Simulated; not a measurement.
# wB97M-V/cc-pVDZ run of BNH3F3 (SMILES [NH3+][B-](F)(F)F)

Aim: the electronic atomisation energy of BNH3F3 at wB97M-V/cc-pVDZ, from 5 runs. 

The results are computed with an electronic-structure code.

83 further runs of the same task are left out: 83 set aside as unsound or not needed.

### Step 1. Starting point

BNH3F3 has 8 atoms, charge 0, and is taken as a singlet. As SMILES, `[NH3+][B-](F)(F)F`. The coordinates come from a PBE0-D4/def2-TZVP relaxation.

Bond lengths: N1–B2 1.674 Å, B2–F3 1.368 Å, B2–F4 1.368 Å, B2–F5 1.368 Å, N1–H6 1.015 Å, N1–H7 1.015 Å, N1–H8 1.015 Å. Some angles: N1–B2–F3 104.1°, N1–B2–F4 104.1°, N1–B2–F5 104.1°, F3–B2–F4 114.2°, F3–B2–F5 114.2°, F4–B2–F5 114.2°, B2–N1–H6 110.1°, B2–N1–H7 110.1°, B2–N1–H8 110.1°, H6–N1–H7 108.9°.

### Step 2. The energy at wB97M-V/cc-pVDZ

The input, run.yaml:

```yaml
crystal:
  periodic: [false, false, false]
  atoms:
    - {symbol: "N", position_ang: [-0.501800, -0.052400, 0.645700]}
    - {symbol: B, position_ang: [0.531500, 0.038700, -0.668100]}
    - {symbol: F, position_ang: [1.521100, -0.860400, -0.378100]}
    - {symbol: F, position_ang: [-0.251400, -0.312100, -1.733900]}
    - {symbol: F, position_ang: [0.943600, 1.343300, -0.679400]}
    - {symbol: H, position_ang: [-1.280300, 0.587300, 0.522000]}
    - {symbol: H, position_ang: [-0.006300, 0.194600, 1.496700]}
    - {symbol: H, position_ang: [-0.864300, -0.996100, 0.739300]}
basis:
  gaussian:
    orbitals: cc-pVDZ
magnetization:
  spin_polarized: false
hamiltonian:
  xc: {name: wB97M-V}
accuracy: high
output: {orbitals: {seedname: orbitals}}
```

The run is started by

```sh
dft run run.yaml --threads 1 --pin off --max-ram 3480MiB --events-out events.jsonl --progress --plain --runs-dir runs
```

Log:

```text
Warning: RAYON_NUM_THREADS=1 ignored (pool sized by the plan → 1); use --threads N
Functional definition: wB97M-V
  name "wB97M-V"
  parameter omega = 0.3/bohr
  parameter cx = 0.15
  parameter cx01 = 1.007
  parameter cx10 = 0.259
  parameter css00 = 0.443
  parameter css04 = -1.437
  parameter css10 = -4.535
  parameter css20 = -3.390
  parameter css43 = 4.278
  parameter cos00 = 1.000
  parameter cos10 = 1.358
  parameter cos20 = 2.924
  parameter cos21 = -8.812
  parameter cos60 = -1.390
  parameter cos61 = 9.142
  parameter b = 6.0
  parameter c = 0.01
  gx(w, u) = 1 - cx + cx01*u + cx10*w
  gss(w, u) = css00 + css04*u^4 + css10*w + css20*w^2 + css43*w^4*u^3
  gos(w, u) = cos00 + cos10*w + (cos20 + cos21*u)*w^2 + (cos60 + cos61*u)*w^6
  exchange = spin_sum(e_x_unif_sr(omega)*gx(b97_w, b97_u_x)) + cx*exact_x_sr(omega) + exact_x_lr(omega)
  correlation = spin_sum(e_c_pw_mod_same_spin*gss(b97_w, b97_u_same))
      + integral(e_c_pw_mod_opposite_spin*gos(b97_w_opposite, b97_u_opposite)) + vv10(b, c)
1941 factors; integrals over basis functions are off by at most 3.2e-9 eV
316 factors; integrals over basis functions are off by at most 1.9e-9 eV
mean field evaluation 1: about -10364.7715 eV, gradient 5.0e1 eV
mean field evaluation 2: about -10366.1518 eV, gradient 4.5e1 eV
mean field evaluation 4: about -10368.9866 eV, gradient 1.5e0 eV
mean field evaluation 8: about -10369.1116 eV, gradient 2.9e-2 eV
mean field evaluation 16: about -10369.1116 eV, gradient 3.2e-6 eV
mean field -10369.11160545 eV, -381.0578230640 hartree, gradient 7.9e-8 eV, S^2 0.000000; 0 other end points of the search recorded, 0 dependent functions left out
reference -10369.11160935 eV, -381.0578232072 hartree; 21, 21 occupied and 64, 64 virtual orbitals, 1941 factors
Total energy: -10369.11160935 eV, -381.0578232072 hartree
```

Run time: 65 s. Hardware: 1 thread of Arm Neoverse V1, shared host; peak memory 0.52 GiB.

### Step 3. The B atom, same level

The input, job.yaml:

```yaml
crystal:
  periodic: [false, false, false]
  atoms:
    - {symbol: B, position_ang: [0.000000, 0.000000, 0.000000]}
basis:
  gaussian: {orbitals: cc-pVDZ}
total_charge: 0
magnetization: {spin_polarized: true, initial_magnetization: 1}
accuracy: high
hamiltonian: {xc: {name: wB97M-V}}
```

Run the same way, it converges to -24.64628 Eh (log not shown).

### Step 4. The F atom, same level

The input, in.yaml:

```yaml
crystal:
  periodic: [false, false, false]
  atoms:
    - {symbol: F, position_ang: [0.000000, 0.000000, 0.000000]}
basis:
  gaussian: {orbitals: cc-pVDZ}
hamiltonian: {xc: {name: wB97M-V}}
accuracy: high
magnetization: {spin_polarized: true, initial_magnetization: 1}
```

Run the same way, it converges to -99.70242 Eh (log not shown).

### Step 5. The H atom, same level

The input, run.yaml:

```yaml
crystal:
  periodic: [false, false, false]
  atoms:
    - {symbol: H, position_ang: [0.000000, 0.000000, 0.000000]}
basis:
  gaussian: {orbitals: cc-pVDZ}
magnetization: {spin_polarized: true, initial_magnetization: 1}
total_charge: 0
accuracy: high
hamiltonian: {xc: {name: wB97M-V}}
```

The run is started by

```sh
dft run run.yaml --threads 1 --pin off --max-ram 3480MiB --events-out events.jsonl --progress --plain --runs-dir runs
```

Log:

```text
Warning: RAYON_NUM_THREADS=1 ignored (pool sized by the plan → 1); use --threads N
[... 19 set-up lines as earlier in the session ...]
  gx(w, u) = 1 - cx + cx01*u + cx10*w
  gss(w, u) = css00 + css04*u^4 + css10*w + css20*w^2 + css43*w^4*u^3
  gos(w, u) = cos00 + cos10*w + (cos20 + cos21*u)*w^2 + (cos60 + cos61*u)*w^6
[... 2 set-up lines as earlier in the session ...]
      + integral(e_c_pw_mod_opposite_spin*gos(b97_w_opposite, b97_u_opposite)) + vv10(b, c)
15 factors; integrals over basis functions are off by at most 4.6e-8 eV
15 factors; integrals over basis functions are off by at most 1.0e-9 eV
mean field evaluation 1: about -13.3773 eV, gradient 3.5e-1 eV
mean field evaluation 2: about -13.3784 eV, gradient 3.8e-1 eV
mean field evaluation 4: about -13.3801 eV, gradient 7.4e-5 eV
mean field evaluation 8: about -13.3801 eV, gradient 3.3e-9 eV
mean field -13.38010900 eV, -0.4917099363 hartree, gradient 8.8e-9 eV, S^2 0.750000; 0 other end points of the search recorded, 0 dependent functions left out
reference -13.38011109 eV, -0.4917100131 hartree; 1, 0 occupied and 4, 5 virtual orbitals, 15 factors
Total energy: -13.38011109 eV, -0.4917100131 hartree
```

It took 0.64 s on 1 thread of Arm Neoverse V1, shared host; peak memory 0.1 GiB.

### Step 6. The N atom, same level

The input, job.yaml:

```yaml
crystal:
  periodic: [false, false, false]
  atoms:
    - {symbol: "N", position_ang: [0.000000, 0.000000, 0.000000]}
basis:
  gaussian: {orbitals: cc-pVDZ}
magnetization: {spin_polarized: true, initial_magnetization: 3}
hamiltonian: {xc: {name: wB97M-V}}
accuracy: high
```

Run the same way, it converges to -54.57734 Eh (log not shown).

### Step 7. What came out

Level: wB97M-V/cc-pVDZ.

| quantity | value |
| --- | --- |
| molecule: total energy | -381.05782 Eh |
| molecule: HOMO energy | -12.22 eV |
| molecule: LUMO energy | 2.17 eV |
| molecule: HOMO–LUMO gap | 14.40 eV |
| B atom: total energy | -24.64628 Eh |
| B atom: ⟨S²⟩ | 0.751 |
| F atom: total energy | -99.70242 Eh |
| F atom: ⟨S²⟩ | 0.751 |
| H atom: total energy | -0.49171 Eh |
| H atom: ⟨S²⟩ | 0.750 |
| N atom: total energy | -54.57734 Eh |
| N atom: ⟨S²⟩ | 3.752 |
| electronic atomisation energy | 34.064 eV |

**Reading.** Taking the molecule apart into free atoms costs 34.06 eV (3287 kJ/mol), before zero-point energy and without spin-orbit coupling.
